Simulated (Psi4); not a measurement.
# SVWN5/def2-SVP (core potential) run of CH6In− ([InMeH3]-), part 2 of 2

Psi4 1.11. The steps go on from the part before.

## 3. The distorted shape at the same level

ch6in.in

```
memory 1.6 GB

molecule m {
  -1 1
  In
  C 1 2.9757
  H 2 1.099952 1 113.2896
  H 2 1.099987 3 105.37758 1 124.3568
  H 2 1.100355 3 105.3844 4 111.14556
  H 1 1.763624 2 109.16821 3 177.49336
  H 1 1.763498 6 109.73874 2 119.73048
  H 1 1.763668 7 109.6625 6 -120.72745
  symmetry c1
  no_reorient
  no_com
}

set globals {
  basis def2-SVP
  puream true
  e_convergence 1e-09
  d_convergence 1e-08
  scf_type pk
  dft_radial_points 99
  dft_spherical_points 590
}

e_tot, wfn = energy("scf", dft_functional={"name": "SVWN5", "x_functionals": {"LDA_X": {}}, "c_functionals": {"LDA_C_VWN": {}}}, return_wfn=True)
oeprop(wfn, "LOWDIN_CHARGES", "WIBERG_LOWDIN_INDICES", "MAYER_INDICES", title="SCF")
```

The run is started by

```
$ psi4 ch6in.in ch6in.out -n 1
```

ch6in.out:

```text
Psi4 1.11 release

   => Loading Basis Set <=

    Name: DEF2-SVP
    Role: ORBITAL
    Keyword: BASIS

    !!!  WARNING: ECP capability is in beta. Please check occupations closely.  !!!

         ---------------------------------------------------------
                                   SCF
                              RKS Reference
                        1 Threads,   1525 MiB Core
         ---------------------------------------------------------

  ==> Geometry <==

    Molecular point group: c1
    Full point group: C1

    Geometry (in Angstrom), charge = -1, multiplicity = 1:

       Center              X                  Y                   Z               Mass
    ------------   -----------------  -----------------  -----------------  -----------------
         IN           0.000004551243     0.000012201853    -0.332966045684   114.903878776000
         C            0.000004551243     0.000012201853     2.642733954316    12.000000000000
         H            0.000004551243    -1.010313688965     3.077631639578     1.007825032230
         H           -0.875567841231     0.504590862842     3.077181604303     1.007825032230
         H            0.874366795023     0.505718413674     3.079234836335     1.007825032230
         H           -0.072851517810     1.664264634015    -0.912038967365     1.007825032230
         H           -1.403577021880    -0.895080411258    -0.914939565310     1.007825032230
         H            1.477051948656    -0.770716250123    -0.911613998532     1.007825032230

  Running in c1 symmetry.

  Rotational constants: A =      1.46929  B =      0.12633  C =      0.12632 [cm^-1]
  Rotational constants: A =  44048.33760  B =   3787.20881  C =   3786.92725 [MHz]
  Nuclear repulsion =   64.301703959839884

  Charge       = -1
  Multiplicity = 1
  Electrons    = 34
  Nalpha       = 17
  Nbeta        = 17

  ==> Algorithm <==

  SCF Algorithm Type is PK.
  DIIS enabled.
  MOM disabled.
  Fractional occupation disabled.
  Guess Type is SAD.
  Energy threshold   = 1.00e-09
  Density threshold  = 1.00e-08
  Integral threshold = 1.00e-12

  ==> Primary Basis <==

  Basis Set: DEF2-SVP
    Blend: DEF2-SVP
    Number of shells: 34
    Number of basis functions: 70
    Number of Cartesian functions: 73
    Spherical Harmonics?: true
    Max angular momentum: 2

  Core potential: DEF2-SVP
    Number of shells: 4
    Number of ECP primitives: 18
    Number of ECP core electrons: 28
    Max angular momentum: 3

  ==> DFT Potential <==

   => LibXC <=

    Version 7.1.2

   => Composite Functional: SVWN5 <=

    Slater exchange
    Vosko, Wilk & Nusair (VWN5)

    Deriv               =              1
    GGA                 =          FALSE
    Meta                =          FALSE

    Exchange Hybrid     =          FALSE
    MP2 Hybrid          =          FALSE

   => Exchange Functionals <=

    1.0000         XC_LDA_X

   => Correlation Functionals <=

    1.0000     XC_LDA_C_VWN

   => LibXC Density Thresholds  <==

    XC_LDA_C_VWN:  1.00E-15
    XC_LDA_X:  1.00E-15

   => Molecular Quadrature <=

    Radial Scheme          =       TREUTLER
    Pruning Scheme         =           NONE
    Nuclear Scheme         =       TREUTLER

    Blocking Scheme        =         OCTREE
    BS radius alpha        =              1
    Pruning alpha          =              1
    Radial Points          =             99
    Spherical Points       =            590
    Total Points           =         447170
    Total Blocks           =           3209
    Max Points             =            256
    Max Functions          =             70
    Weights Tolerance      =       1.00E-15

  ==> Integral Setup <==

  Using in-core PK algorithm.
   Calculation information:
      Number of atoms:                   8
      Number of AO shells:              34
      Number of primitives:             65
      Number of atomic orbitals:        73
      Number of basis functions:        70

      Integral cutoff                 1.00e-12
      Number of threads:                 1

  Performing in-core PK
  Using 6177710 doubles for integral storage.
  We computed 166681 shell quartets total.
  Whereas there are 177310 unique shell quartets.

  ==> DiskJK: Disk-Based J/K Matrices <==

    J tasked:                  Yes
    K tasked:                   No
    wK tasked:                  No
    Memory [MiB]:              968
    Schwarz Cutoff:          1E-12

  Cached 100.0% of DFT collocation blocks in 0.172 [GiB].

  Minimum eigenvalue in the overlap matrix is 1.6591236236E-02.
  Reciprocal condition number of the overlap matrix is 3.5049278012E-03.
    Using symmetric orthogonalization.

  ==> Pre-Iterations <==

  SCF Guess: Superposition of Atomic Densities via on-the-fly atomic UHF (no occupation information).

   -------------------------
    Irrep   Nso     Nmo
   -------------------------
     A         70      70
   -------------------------
    Total      70      70
   -------------------------

  ==> Iterations <==

                        Total Energy        Delta E     RMS |[F,P]|

   @RKS iter SAD:  -229.71770371754289   -2.29718e+02   0.00000e+00
   @RKS iter   1:  -230.50563963019005   -7.87936e-01   1.29922e-02 DIIS/ADIIS
   @RKS iter   2:  -229.34114939806932    1.16449e+00   1.85342e-02 DIIS/ADIIS
   @RKS iter   3:  -230.95261839926292   -1.61147e+00   3.72290e-03 DIIS/ADIIS
   @RKS iter   4:  -230.98825120814317   -3.56328e-02   2.72523e-03 DIIS/ADIIS
   @RKS iter   5:  -231.01688689121235   -2.86357e-02   4.85223e-04 DIIS/ADIIS
   @RKS iter   6:  -231.01776181360674   -8.74922e-04   1.08218e-04 DIIS/ADIIS
   @RKS iter   7:  -231.01780530324081   -4.34896e-05   2.61981e-05 DIIS
   @RKS iter   8:  -231.01780833473197   -3.03149e-06   1.99872e-06 DIIS
   @RKS iter   9:  -231.01780834766637   -1.29344e-08   6.62028e-07 DIIS
   @RKS iter  10:  -231.01780834960081   -1.93444e-09   1.27121e-07 DIIS
   @RKS iter  11:  -231.01780834964723   -4.64127e-11   4.85955e-08 DIIS
   @RKS iter  12:  -231.01780834965626   -9.03810e-12   1.46724e-08 DIIS
   @RKS iter  13:  -231.01780834965714   -8.81073e-13   1.15388e-09 DIIS
  Energy and wave function converged.

  ==> Post-Iterations <==

   Electrons on quadrature grid:
      Ntotal   =   34.0000000065 ; deviation = 6.520e-09

    Orbital Energies [Eh]
    ---------------------

    Doubly Occupied:

       1A     -9.589803     2A     -4.251846     3A     -2.695606
       4A     -2.693807     5A     -2.693803     6A     -0.473676
       7A     -0.473664     8A     -0.468683     9A     -0.466238
      10A     -0.466228    11A     -0.398574    12A     -0.189952
      13A     -0.148557    14A     -0.148507    15A     -0.053412
      16A     -0.053270    17A     -0.005897

    Virtual:

      18A      0.125131    19A      0.199918    20A      0.200075
      21A      0.206223    22A      0.219667    23A      0.277497
      24A      0.277590    25A      0.293959    26A      0.322543
      27A      0.322545    28A      0.374988    29A      0.464746
      30A      0.464788    31A      0.589591    32A      0.589733
      33A      0.594960    34A      0.636671    35A      0.636727
      36A      0.722461    37A      0.758069    38A      0.786843
      39A      0.811444    40A      0.811517    41A      0.897217
      42A      0.897585    43A      0.985311    44A      1.292680
      45A      1.292763    46A      1.536268    47A      1.608439
      48A      1.608744    49A      1.670717    50A      1.676487
      51A      1.705894    52A      1.769614    53A      1.769979
      54A      1.847667    55A      1.847914    56A      1.897812
      57A      2.023868    58A      2.024300    59A      2.036709
      60A      2.037096    61A      2.403362    62A      2.538212
      63A      2.538382    64A      2.740849    65A      3.036520
      66A      3.036904    67A     16.149405    68A     16.305542
      69A     16.306573    70A     61.107754

    Final Occupation by Irrep:
              A
    DOCC [    17 ]
    NA   [    17 ]
    NB   [    17 ]

  @RKS Final Energy:  -231.01780834965714

   => Energetics <=

    Nuclear Repulsion Energy =             64.3017039598398839
    One-Electron Energy =                -523.9147099207759766
    Two-Electron Energy =                 252.1926608706639570
    DFT Exchange-Correlation Energy =     -23.5974632593850018
    Empirical Dispersion Energy =           0.0000000000000000
    VV10 Nonlocal Energy =                  0.0000000000000000
    Total Energy =                       -231.0178083496571446

Computation Completed

Properties will be evaluated at   0.000000,   0.000000,   0.000000 [a0]

Properties computed using the SCF density matrix

 Multipole Moments:

 ------------------------------------------------------------------------------------
     Multipole            Electronic (a.u.)      Nuclear  (a.u.)        Total (a.u.)
 ------------------------------------------------------------------------------------

 L = 1.  Multiply by 2.5417464519 to convert [e a0] to [Debye]
 Dipole X            :         -0.0000160           -0.0008508           -0.0008667
 Dipole Y            :          0.0029189           -0.0022809            0.0006380
 Dipole Z            :        -29.5203651           29.0253851           -0.4949800
 Magnitude           :                                                    0.4949812

 ------------------------------------------------------------------------------------

	total time  =          5 seconds =       0.08 minutes

Properties will be evaluated at   0.000000,   0.000000,   0.000000 [a0]

Properties computed using the SCF density matrix

  Lowdin Charges: (a.u.)
   Center  Symbol    Alpha    Beta     Spin     Total
       1    IN    10.63873 10.63873  0.00000 -0.27745
       2     C     3.17298  3.17298  0.00000 -0.34597
       3     H     0.50132  0.50132  0.00000 -0.00263
       4     H     0.50131  0.50131  0.00000 -0.00263
       5     H     0.50129  0.50129  0.00000 -0.00258
       6     H     0.56144  0.56144  0.00000 -0.12287
       7     H     0.56147  0.56147  0.00000 -0.12295
       8     H     0.56146  0.56146  0.00000 -0.12292

  Total alpha = 17.00000, Total beta = 17.00000, Total charge = -1.00000

  Mayer Bond Indices:

  Irrep: 1 Size: 8 x 8

                 1                   2                   3                   4                   5

    1     0.00000000000000     0.80155972411650     0.00155637835741     0.00154659120116     0.00158705782559
    2     0.80155972411650     0.00000000000000     0.97540309996550     0.97539248488921     0.97543328571095
    3     0.00155637835741     0.97540309996550     0.00000000000000    -0.00662014526329    -0.00662465467611
    4     0.00154659120116     0.97539248488921    -0.00662014526329     0.00000000000000    -0.00662733911774
    5     0.00158705782559     0.97543328571095    -0.00662465467611    -0.00662733911774     0.00000000000000
    6     0.91262714469004     0.02132413050893     0.00134787958103     0.00015617313037     0.00016333216841
    7     0.91267182491671     0.02125359965755     0.00015529056484     0.00016247290290     0.00135325128832
    8     0.91265073984262     0.02129579266303     0.00016296488885     0.00134609553187     0.00015596568866

                 6                   7                   8

    1     0.91262714469004     0.91267182491671     0.91265073984262
    2     0.02132413050893     0.02125359965755     0.02129579266303
    3     0.00134787958103     0.00015529056484     0.00016296488885
    4     0.00015617313037     0.00016247290290     0.00134609553187
    5     0.00016333216841     0.00135325128832     0.00015596568866
    6     0.00000000000000     0.01972150980342     0.01970809330222
    7     0.01972150980342     0.00000000000000     0.01969413788588
    8     0.01970809330222     0.01969413788588     0.00000000000000

  Atomic Valences:

 #  #
 Irrep: 1
      1:    3.544199460950024
      2:    3.791662117511654
      3:    0.965380813418219
      4:    0.965356333274475
      5:    0.965440898888088
      6:    0.975048263184420
      7:    0.975012087019617
      8:    0.975013789803135

  Wiberg Bond Indices using Orthogonal Lowdin Orbitals:

  Irrep: 1 Size: 8 x 8

                 1                   2                   3                   4                   5

    1     0.00000000000000     0.81210563444655     0.01874344207113     0.01874594211326     0.01871891108517
    2     0.81210563444655     0.00000000000000     1.01499419658954     1.01498268002701     1.01488818406741
    3     0.01874344207113     1.01499419658954     0.00000000000000     0.03473161434720     0.03469946993010
    4     0.01874594211326     1.01498268002701     0.03473161434720     0.00000000000000     0.03470928982184
    5     0.01871891108517     1.01488818406741     0.03469946993010     0.03470928982184     0.00000000000000
    6     0.99790581058622     0.01451828320572     0.00186935385703     0.00040136380429     0.00039514757249
    7     0.99797379676192     0.01446720059975     0.00039943985475     0.00039392217718     0.00187082285115
    8     0.99791271925603     0.01450158349603     0.00039553254575     0.00186850076740     0.00040032186020

                 6                   7                   8

    1     0.99790581058622     0.99797379676192     0.99791271925603
    2     0.01451828320572     0.01446720059975     0.01450158349603
    3     0.00186935385703     0.00039943985475     0.00039553254575
    4     0.00040136380429     0.00039392217718     0.00186850076740
    5     0.00039514757249     0.00187082285115     0.00040032186020
    6     0.00000000000000     0.01247183891241     0.01246060633565
    7     0.01247183891241     0.00000000000000     0.01246518555754
    8     0.01246060633565     0.01246518555754     0.00000000000000

  Atomic Valences:

 #  #
 Irrep: 1
      1:    3.862106256320276
      2:    3.900457762432011
      3:    1.105833049195498
      4:    1.105833313058179
      5:    1.105682147188370
      6:    1.040022404273803
      7:    1.040042206714709
      8:    1.040004449818598

    Psi4 run time: 0:00:05.14
```

Run time: 6 s. Hardware: 1 thread of Intel Xeon 6975P-C (Granite Rapids), shared host; peak memory 0.47 GiB.

## 4. Results

The summary covers parts 1 to 2.

Level: SVWN5/def2-SVP (core potential).

```
                                                              quantity          value
                                             first shape: total energy  -231.05954 Eh
                                              first shape: HOMO energy       -0.83 eV
                                              first shape: LUMO energy        4.60 eV
    first shape: HOMO–LUMO gap (to an unbound level, set by the basis)        5.43 eV
                                         distorted shape: total energy  -231.01781 Eh
                                          distorted shape: HOMO energy       -0.16 eV
                                          distorted shape: LUMO energy        3.40 eV
distorted shape: HOMO–LUMO gap (to an unbound level, set by the basis)        3.57 eV
    energy change with the In1–C2 bond stretched from 2.289 to 2.976 Å       1.136 eV
```

With the In1–C2 bond stretched from 2.289 to 2.976 Å the energy rises by 1.14 eV (110 kJ/mol). The first shape isn't relaxed at this level, so the change isn't measured from a minimum.
